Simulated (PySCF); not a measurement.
# GeClF (SMILES [F][Ge][Cl]): MP2/STO-3G

What is the vertical singlet–triplet gap of GeClF at MP2/STO-3G? The job is set up through a Python script.

The calculation is run with PySCF 2.14.0.

24 further runs of the same task are left out: 10 that didn't finish, 14 set aside as unsound or not needed.

### 1 The structure to begin with

GeClF: 3 atoms, total charge 0, spin state singlet. As SMILES, `[F][Ge][Cl]`. The shape is that of a PBE0-D4/def2-TZVP optimisation.

Bond lengths: F1–Ge2 1.748 Å, Ge2–Cl3 2.180 Å. Angles: F1–Ge2–Cl3 98.3°.

### 2 The energy at MP2/STO-3G

calc.py reads:

```python
from pyscf import gto, scf, mp

molecule = gto.M(
    atom='''
F      0.208626     2.680954     0.389662
Ge    -1.441483     0.067274    -0.775355
Cl     1.212448    -2.870683     0.360938
''',
    basis='sto-3g',
    unit='bohr',
    max_memory=1860,
    verbose=3,
    spin=0,
)

mf = scf.RHF(molecule)
mf.conv_tol = 1e-10
mf.kernel()
if not mf.converged:
    mf = mf.newton().run(mf.mo_coeff, mf.mo_occ)

pt = mp.MP2(mf, frozen=15).run()
energy = pt.e_tot
print('E(%s) = %.9f' % ('MP2', energy))
```

On the command line:

```bash
OMP_NUM_THREADS=1 python calc.py
```

Standard output:

```text
converged SCF energy = -2604.41517159173
E(RMP2) = -2604.47339984813  E_corr = -0.0582282564040787
E(SCS-RMP2) = -2604.47531740542  E_corr = -0.0601458136955302
E(MP2) = -2604.473399848
```

Run time: 1 s. Hardware: 1 thread of Intel Xeon Platinum 8488C (Sapphire Rapids), shared host; peak memory 0.12 GiB.

### 3 The triplet at the same level

calc.py reads:

```python
from pyscf import gto, mp

molecule = gto.Mole()
molecule.atom = [
    ('F', (0.110400, 1.418700, 0.206200)),
    ('Ge', (-0.762800, 0.035600, -0.410300)),
    ('Cl', (0.641600, -1.519100, 0.191000)),
]
molecule.max_memory = 1860
molecule.verbose = 4
molecule.basis = 'sto-3g'
molecule.spin = 2
molecule.build()

mf = molecule.UHF()
mf.conv_tol = 1e-10
mf.kernel()
if not mf.converged:
    mf = mf.newton().run(mf.mo_coeff, mf.mo_occ)

pt = mp.MP2(mf, frozen=15).run()
e_final = pt.e_tot
print('E(%s) = %.9f' % ('MP2', e_final))
```

On the command line:

```bash
OMP_NUM_THREADS=1 python calc.py
```

Standard output:

```text
PySCF version 2.14.0

[INPUT] num. atoms = 3
[INPUT] num. electrons = 58
[INPUT] charge = 0
[INPUT] spin (= nelec alpha-beta = 2S) = 2
[INPUT] symmetry False subgroup None
[INPUT] Mole.unit = angstrom
[INPUT] Symbol           X                Y                Z      unit          X                Y                Z       unit  Magmom
[INPUT]  1 F      0.110400000000   1.418700000000   0.206200000000 AA    0.208625764152   2.680954452920   0.389661526885 Bohr   0.0
[INPUT]  2 Ge    -0.762800000000   0.035600000000  -0.410300000000 AA   -1.441483087818   0.067274250035  -0.775354628909 Bohr   0.0
[INPUT]  3 Cl     0.641600000000  -1.519100000000   0.191000000000 AA    1.212448281521  -2.870682955827   0.360937689792 Bohr   0.0

nuclear repulsion = 246.377352051105
number of shells = 16
number of NR pGTOs = 96
number of NR cGTOs = 32
basis = sto-3g
ecp = {}

******** <class 'pyscf.scf.uhf.UHF'> ********
method = UHF
initial guess = minao
damping factor = 0
level_shift factor = 0
DIIS = <class 'pyscf.scf.diis.CDIIS'>
diis_start_cycle = 1
diis_space = 8
diis_damp = 0
SCF conv_tol = 1e-10
SCF conv_tol_grad = None
SCF max_cycles = 50
direct_scf = True
direct_scf_tol = 1e-13
number electrons alpha = 30  beta = 28
Set gradient conv threshold to 1e-05
init E= -2601.1934086678
[... the frontier-level lines of each cycle are left out ...]


cycle= 1 E= -2604.28078747034  delta_E= -3.09  |g|= 0.228  |ddm|= 1.82
cycle= 2 E= -2604.32694599979  delta_E= -0.0462  |g|= 0.065  |ddm|= 0.466
cycle= 3 E= -2604.33291670585  delta_E= -0.00597  |g|= 0.0271  |ddm|= 0.144
cycle= 4 E= -2604.3347182781  delta_E= -0.0018  |g|= 0.0132  |ddm|= 0.0875
cycle= 5 E= -2604.33541064519  delta_E= -0.000692  |g|= 0.00564  |ddm|= 0.0735
cycle= 6 E= -2604.33557152826  delta_E= -0.000161  |g|= 0.00233  |ddm|= 0.0414
cycle= 7 E= -2604.33559800533  delta_E= -2.65e-05  |g|= 0.00141  |ddm|= 0.0163
cycle= 8 E= -2604.33560940985  delta_E= -1.14e-05  |g|= 0.000687  |ddm|= 0.011
cycle= 9 E= -2604.33561261191  delta_E= -3.2e-06  |g|= 0.000313  |ddm|= 0.007
cycle= 10 E= -2604.33561315255  delta_E= -5.41e-07  |g|= 0.000136  |ddm|= 0.0027
cycle= 11 E= -2604.33561325378  delta_E= -1.01e-07  |g|= 7.33e-05  |ddm|= 0.0011
cycle= 12 E= -2604.335613287  delta_E= -3.32e-08  |g|= 2.66e-05  |ddm|= 0.000663
cycle= 13 E= -2604.33561329078  delta_E= -3.78e-09  |g|= 7e-06  |ddm|= 0.000247
cycle= 14 E= -2604.33561329093  delta_E= -1.44e-10  |g|= 1.39e-06  |ddm|= 4.04e-05
cycle= 15 E= -2604.33561329094  delta_E= -9.09e-12  |g|= 5.29e-07  |ddm|= 7.55e-06
Extra cycle  E= -2604.33561329093  delta_E= 2.27e-12  |g|= 3.13e-07  |ddm|= 1.25e-06
converged SCF energy = -2604.33561329093  <S^2> = 2.0101992  2S+1 = 3.0067918

******** <class 'pyscf.mp.ump2.UMP2'> ********
nocc = (np.int64(15), np.int64(13)), nmo = (17, 17)
frozen orbitals 15
E(UMP2) = -2604.37505808586  E_corr = -0.0394447949247611
E(SCS-UMP2) = -2604.37664180941  E_corr = -0.0410285184741156
E_corr(same-spin) = -0.00727527165645889
E_corr(oppo-spin) = -0.0321695232683022
E(MP2) = -2604.375058086
```

It took 1.1 s on 1 thread of Intel Xeon Platinum 8488C (Sapphire Rapids), shared host; peak memory 0.12 GiB.

### 4 Results

Level: MP2/STO-3G, 15 core orbitals frozen.

| quantity | value |
| --- | --- |
| singlet: total energy | -2604.47340 Eh |
| singlet: dipole moment (Hartree–Fock density) | 2.80 D |
| singlet: HOMO energy (Hartree–Fock orbitals) | -7.78 eV |
| singlet: LUMO energy (Hartree–Fock orbitals) | 3.87 eV |
| singlet: HOMO–LUMO gap (Hartree–Fock orbitals) | 11.64 eV |
| singlet: correlation energy (15 core orbitals frozen) | -58.2 mEh |
| triplet: total energy | -2604.37506 Eh |
| triplet: dipole moment (Hartree–Fock density) | 3.85 D |
| triplet: HOMO energy (Hartree–Fock orbitals) (highest over α and β) | -5.65 eV |
| triplet: LUMO energy (Hartree–Fock orbitals) (lowest over α and β) | 1.77 eV |
| triplet: correlation energy (15 core orbitals frozen) | -39.4 mEh |
| triplet: ⟨S²⟩ of the reference determinant | 2.010 |
| vertical energy of the triplet above the singlet | 2.676 eV |

In words: At this shape the triplet lies 2.68 eV (62 kcal/mol) above the singlet. In a minimal basis such a difference can be off by several eV, whatever the method.
